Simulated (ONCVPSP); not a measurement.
# O: generating and testing an ONCV potential

Task: generate the file, and judge it by its errors in other configurations, its logarithmic derivatives, its ghosts and its cutoff.

Program: ONCVPSP 4.0.1.1 (patched build). Reference atom: PBE, scalar-relativistic, spherical and spin-unpolarised. All values are calculated.

### Step 1. Starting point

Typed settings, in words:

* element: oxygen (O, Z = 8)
* type: optimised norm-conserving Vanderbilt (ONCV)
* frozen core: [He]
* valence charge: 6
* reference configuration: 2s2 2p4
* partial waves: 2s: rc 0.60 bohr, ncon 3, nbas 7, qcut 9.9 1/bohr, 2 projectors, debl 1.1 Ha; 2p: rc 1.45 bohr, ncon 3, nbas 6, qcut 11.7 1/bohr, 1 projector; d scattering state at 0.47 Ha: rc 1.30 bohr, ncon 5, nbas 9, qcut 7.1 1/bohr, 1 projector
* local potential: polynomial inside 0.55 bohr (lpopt 5, dvloc0 6 Ha)
* core correction: not asked for

The outer shells as boxes (Hund's rule for the drawing; the calculation is spin-unpolarised):

```
[He] core
2s [↑↓]
2p [↑↓][↑ ][↑ ]
```

An earlier all-electron run gives the scale for the radii.

All-electron outer shells of the reference configuration (PBE, scalar-relativistic, ld1.x):

```tsv
shell	level (eV)	outermost node (bohr)	outermost maximum (bohr)
1s	-514.70	–	0.13
2s	-23.96	0.28	0.87
2p	-9.03	–	0.82
```

### Step 2. Generation

File O.dat:

```
# ATOM AND REFERENCE CONFIGURATION
# atsym  z   nc   nv     iexc    psfile
  O 8.00    1    2        4      upf
#
#   n    l    f
    1    0    2.00
    2    0    2.00
    2    1    4.00
#
# PSEUDOPOTENTIAL AND OPTIMIZATION
# lmax
    2
#
#   l,   rc,      ep,       ncon, nbas, qcut
    0    0.60    0.00    3    7    9.90
    1    1.45    0.00    3    6   11.70
    2    1.30    0.47    5    9    7.10
#
# LOCAL POTENTIAL
# lloc, lpopt,  rc(5),   dvloc0
    4    5    0.55    6.00
#
# VANDERBILT-KLEINMAN-BYLANDER PROJECTORs
# l, nproj, debl
    0    2    1.10
    1    1    0.70
    2    1    3.00
#
# MODEL CORE CHARGE
# icmod, fcfact, rcfact
    0    0.00    0.00
#
# LOG DERIVATIVE ANALYSIS
# epsh1, epsh2, depsh
   -2.00    5.00    0.02
#
# OUTPUT GRID
# rlmax, drl
    6.00    0.01
#
# TEST CONFIGURATIONS
# ncnf
    4
# nvcnf
#   n    l    f
    2
    2    0    2.00
    2    1    3.00
#
    2
    2    0    2.00
    2    1    2.00
#
    2
    2    0    2.00
    2    1    1.00
#
    2
    2    0    0.00
    2    1    6.00
#
```

Launch:

```bash
oncvpsp.x < O.dat > O.out
```

The output, O.out (without the consistency checks and plot data):

```text
ONCVPSP  (Optimized Norm-Conservinng Vanderbilt PSeudopotential)
scalar-relativistic version 4.0.1.1, modified

#   n    l    f        energy (Ha)
    1    0    2.00    -1.8914769E+01
    2    0    2.00    -8.8057190E-01
    2    1    4.00    -3.3186936E-01

Reference configufation results
  iterations    20
  all-electron total energy (Ha)   -7.50018258D+01

Begin loop to  construct optimized pseudo wave functions
and semi-local pseudopoentials for all angular momenta

   Wellstate for l =  0  n =  3
     eigenvalue =   0.2194
     asymptotic potential =   0.7194
     half-point radius =  5.3062

Calculating optimized projector #   1

 for l=   0

    Fraction of norm inside rc  0.113927
    Optimizing pswf for qcut=   9.93 a_B^-1,  ecut=  49.32 Ha
    Residual kinetic energy error=  4.92D-04 Ha

    Energy error per electron        Cutoff
         Ha          eV             Ha
         0.01000     0.27211       28.21
         0.00100     0.02721       41.60
         0.00010     0.00272      361.36

Calculating optimized projector #   2

 for l=   0

    Fraction of norm inside rc  0.015413
    Optimizing pswf for qcut=   9.93 a_B^-1,  ecut=  49.32 Ha
    Residual kinetic energy error=  2.83D-04 Ha

    Energy error per electron        Cutoff
         Ha          eV             Ha
         0.01000     0.27211       15.05
         0.00100     0.02721       31.20
         0.00010     0.00272       88.57
         0.00001     0.00027      360.19

Calculating optimized projector #   1

 for l=   1

    Fraction of norm inside rc  0.686051
    Optimizing pswf for qcut=  11.70 a_B^-1,  ecut=  68.49 Ha
    Residual kinetic energy error=  1.76D-08 Ha

    Energy error per electron        Cutoff
         Ha          eV             Ha
         0.01000     0.27211       25.93
         0.00100     0.02721       34.23
         0.00010     0.00272       41.27
         0.00001     0.00027       46.47

   Wellstate for l =  2  n =  3
     eigenvalue =   0.4700
     asymptotic potential =   0.9700
     half-point radius =  5.1952

Calculating optimized projector #   1

 for l=   2

    Fraction of norm inside rc  0.010570
    Optimizing pswf for qcut=   7.09 a_B^-1,  ecut=  25.17 Ha
    Residual kinetic energy error=  1.03D-05 Ha

    Energy error per electron        Cutoff
         Ha          eV             Ha
         0.01000     0.27211        2.42
         0.00100     0.02721        8.00
         0.00010     0.00272       16.60
         0.00001     0.00027       25.49

Construct Vanderbilt / Kleinmman-Bylander projectors

B matrix Hermiticity error, ll=   0
   1   2    3.1646E-05

  Orthonormal projector coefficients  1.1327E+03  8.0703E+00

Pseudoatom total energy  -15.703037

Diagnostic tests using Vanderbilt-Kleinman-Bylander pseudopotentials
  1 or more projectors used as specified by nproj input data

   l    rcore       rmatch      e in        delta e   norm test  slope test

   0   0.6031116   0.6214234  -0.8805719  -0.0001314   0.9998999   1.0001350
   0   0.6031116   0.6214234   0.2194281  -0.0000084   0.9998618   0.9998618

   1   1.4531180   1.4972378  -0.3318694  -0.0000036   0.9999980   1.0000069

   2   1.3047798   1.3443958   0.4700000   0.0000178   1.0000015   1.0000015

 Testing for bound ghosts
   n   l    E NL Schr. Eq   E Basis Diag.   E Cutoff

   1   0       -0.880703       -0.487799    509.62

   2   1       -0.331873       -0.327020     46.66

 Testing for highly-localized positive-energy ghosts
       l    <radius>/rc     E Basis Diag.   E Cutoff

       0        0.417978      112.357592    509.62  WARNING - GHOST(+)

       0        0.410718      226.516083    509.62  WARNING - GHOST(+)

       0        0.807682      418.513530    509.62  WARNING - GHOST(+)

       0        0.843233     1237.241566    509.62  WARNING - GHOST(+)

Test configuration 0

   n   l     f        eae           eps        diff
   1   0  2.0000  -18.91476935
   2   0  2.0000   -0.88057190   -0.88070328   -1.31D-04
   2   1  4.0000   -0.33186936   -0.33187292   -3.56D-06

    Total energies and differences
      AE_ref= -7.50018258D+01  AE_tst= -7.50018258D+01  dif=  0.00D+00
      PS_ref= -1.57030373D+01  PS_tst= -1.57030373D+01  dif= -8.88D-15
      PSP excitation error=  8.88D-15

Test configuration 1

   n   l     f        eae           eps        diff
   1   0  2.0000  -19.60819054
   2   0  2.0000   -1.45761465   -1.45837519   -7.61D-04
   2   1  3.0000   -0.89851879   -0.89732051    1.20D-03

    Total energies and differences
      AE_ref= -7.50018258D+01  AE_tst= -7.43980121D+01  dif=  6.04D-01
      PS_ref= -1.57030373D+01  PS_tst= -1.50995602D+01  dif=  6.03D-01
      PSP excitation error=  3.36D-04

Test configuration 2

   n   l     f        eae           eps        diff
   1   0  2.0000  -20.49678569
   2   0  2.0000   -2.14418580   -2.14351564    6.70D-04
   2   1  2.0000   -1.58911092   -1.58148521    7.63D-03

    Total energies and differences
      AE_ref= -7.50018258D+01  AE_tst= -7.31637494D+01  dif=  1.84D+00
      PS_ref= -1.57030373D+01  PS_tst= -1.38689991D+01  dif=  1.83D+00
      PSP excitation error=  4.04D-03

Test configuration 3

   n   l     f        eae           eps        diff
   1   0  2.0000  -21.56493167
   2   0  2.0000   -2.92121457   -2.91301338    8.20D-03
   2   1  1.0000   -2.38713604   -2.36118517    2.60D-02

    Total energies and differences
      AE_ref= -7.50018258D+01  AE_tst= -7.11841145D+01  dif=  3.82D+00
      PS_ref= -1.57030373D+01  PS_tst= -1.19047326D+01  dif=  3.80D+00
      PSP excitation error=  1.94D-02

Test configuration 4

   n   l     f        eae           eps        diff
   1   0  2.0000  -18.96613814
   2   1  6.0000   -0.36181493   -0.36304957   -1.23D-03

    Total energies and differences
      AE_ref= -7.50018258D+01  AE_tst= -7.39016784D+01  dif=  1.10D+00
      PS_ref= -1.57030373D+01  PS_tst= -1.46037999D+01  dif=  1.10D+00
      PSP excitation error=  9.10D-04
```

Run time: 1.9 s. Hardware: 1 thread of Neoverse-V2, shared host.

All-electron and pseudo partial waves u(r) = r·R(r), from the program's wave files:

```csv
r (bohr),2p AE,2p PS,2s AE,2s PS
0.072,0.0595,0.0250,-0.3948,0.0563
0.145,0.1847,0.0975,-0.3794,0.1243
0.217,0.3230,0.2059,-0.1937,0.2065
0.290,0.4547,0.3385,0.0470,0.3077
0.362,0.5666,0.4757,0.2797,0.4242
0.435,0.6589,0.6061,0.4852,0.5485
0.507,0.7297,0.7149,0.6498,0.6659
0.580,0.7823,0.7981,0.7766,0.7770
0.652,0.8171,0.8517,0.8653,0.8653
0.725,0.8375,0.8795,0.9230,0.9231
0.798,0.8457,0.8858,0.9539,0.9539
0.870,0.8439,0.8766,0.9630,0.9630
0.942,0.8345,0.8578,0.9557,0.9557
1.015,0.8188,0.8333,0.9354,0.9355
1.088,0.7986,0.8064,0.9057,0.9057
1.160,0.7754,0.7789,0.8699,0.8699
1.232,0.7498,0.7511,0.8296,0.8296
1.305,0.7224,0.7226,0.7861,0.7861
1.378,0.6939,0.6940,0.7412,0.7412
1.450,0.6654,0.6654,0.6966,0.6966
1.522,0.6369,0.6369,0.6524,0.6524
1.595,0.6081,0.6081,0.6087,0.6086
1.668,0.5798,0.5798,0.5664,0.5663
1.740,0.5525,0.5525,0.5264,0.5263
1.812,0.5260,0.5260,0.4883,0.4882
1.885,0.4999,0.4999,0.4517,0.4516
```

### Step 3. Transferability, from the output's test configurations

Energies count from the reference configuration 2s2 2p4; the error is all-electron less pseudo.

```tsv
valence configuration	charge	ΔE all-electron (eV)	error AE − PS (meV)
2s2 2p3	+1	16.431	+9.1
2s2 2p2	+2	50.017	+110
2s2 2p1	+3	103.885	+528
2s0 2p6	0	29.937	+25
```

### Step 4. Scattering by logarithmic derivatives

Taken from the files of the generation run. The phase is arctan(r·R′/R) of the radial function R, unwrapped, with energies in Ha. A pole is an energy at which the radial function vanishes at the test radius. The pseudo phase is shifted by a multiple of π to meet the all-electron one at the reference energy. Levels narrower than the energy grid can be missing from the poles. The last column is the largest difference on the grid between −0.5 and +0.5 Ha.

| channel | radius (bohr) | reference (Ha) | poles AE | poles PS | window around the reference with phases within 0.05 rad (Ha) | largest difference near zero (rad) |
| --- | --- | --- | --- | --- | --- | --- |
| s | 0.61 | -0.88 | none | none | the whole range | 0.000 |
| p | 1.47 | -0.33 | 0.53 | 0.54 | below 2.0 | 0.002 |
| d | 1.32 | 0.47 | none | none | the whole range | 0.000 |

Phases (rad) along the scan:

```csv
E (Ha),p AE,p PS,d AE,d PS
-1.98,0.940,0.942,1.151,1.151
-1.62,0.773,0.776,1.119,1.119
-1.26,0.458,0.462,1.079,1.079
-0.90,-0.141,-0.137,1.030,1.030
-0.54,-0.821,-0.820,0.967,0.967
-0.18,-1.221,-1.221,0.886,0.886
0.18,-1.436,-1.435,0.777,0.777
0.54,-1.574,-1.570,0.627,0.627
0.90,-1.681,-1.674,0.419,0.419
1.26,-1.780,-1.767,0.141,0.141
1.62,-1.891,-1.867,-0.189,-0.189
1.98,-2.034,-1.989,-0.512,-0.510
2.34,-2.252,-2.162,-0.774,-0.773
2.70,-2.621,-2.434,-0.969,-0.967
3.06,-3.187,-2.872,-1.109,-1.107
3.42,-3.725,-3.418,-1.213,-1.210
3.78,-4.057,-3.845,-1.292,-1.289
4.14,-4.247,-4.105,-1.354,-1.351
4.50,-4.365,-4.262,-1.404,-1.401
4.86,-4.445,-4.365,-1.446,-1.443
```

### Step 5. Plane-wave cutoff and ghosts

Read off the output, the cutoffs (Ha) at which the residual kinetic energy of the hardest occupied pseudo-wave falls to 1 and 0.1 mHa per electron: 42 Ha and 361 Ha.

The program's own ghost test: no bound ghost flagged; GHOST(+) flagged for s at 3057.4 eV, s at 6163.8 eV, s at 11388.3 eV, s at 33667.1 eV.

Cutoff (Ha) at which the first wave of each channel reaches a given error (Ha per electron):

```csv
error,s,p,d
1.0e-02,28.2,25.9,2.4
3.2e-03,34.8,30.4,4.7
1.0e-03,41.6,34.2,8.0
3.2e-04,128.6,37.8,12.2
1.0e-04,361.4,41.3,16.6
3.2e-05,512.0,44.0,20.9
```

### Step 6. Summary of results

```
                                                quantity                                                                 value
  cutoffs for 1 and 0.1 mHa per electron, occupied waves                                                      42 Ha and 361 Ha
                                            bound ghosts                                                            none found
                                          GHOST(+) flags  s at 3057 eV, s at 6164 eV (2 near or above the test basis's cutoff)
                            largest test error (AE − PS)                                                 +528 meV, for 2s2 2p1
largest phase difference near zero energy, channels read                                                             0.002 rad
```

What this shows: The worst unpolarised test, 2s2 2p1, is off by 528 meV on 103.9 eV; by total energies transferability rates as poor. That test lies far up in energy; among those under 40 eV, nearer to bonding, the largest error is 25 meV. It counts as hard, with 42 Ha needed at the looser tolerance. The tighter tolerance needs 361 Ha, and converged work needs a cutoff nearer that. At the looser tolerance the 2s wave is the slowest; 2p needs 34 Ha. The program's ghost test flags no bound state. Near zero energy the phases of the channels with partial waves agree within 0.002 rad. The program also flags highly localised states, GHOST(+) (s). All of this concerns the isolated atom, not yet a solid.
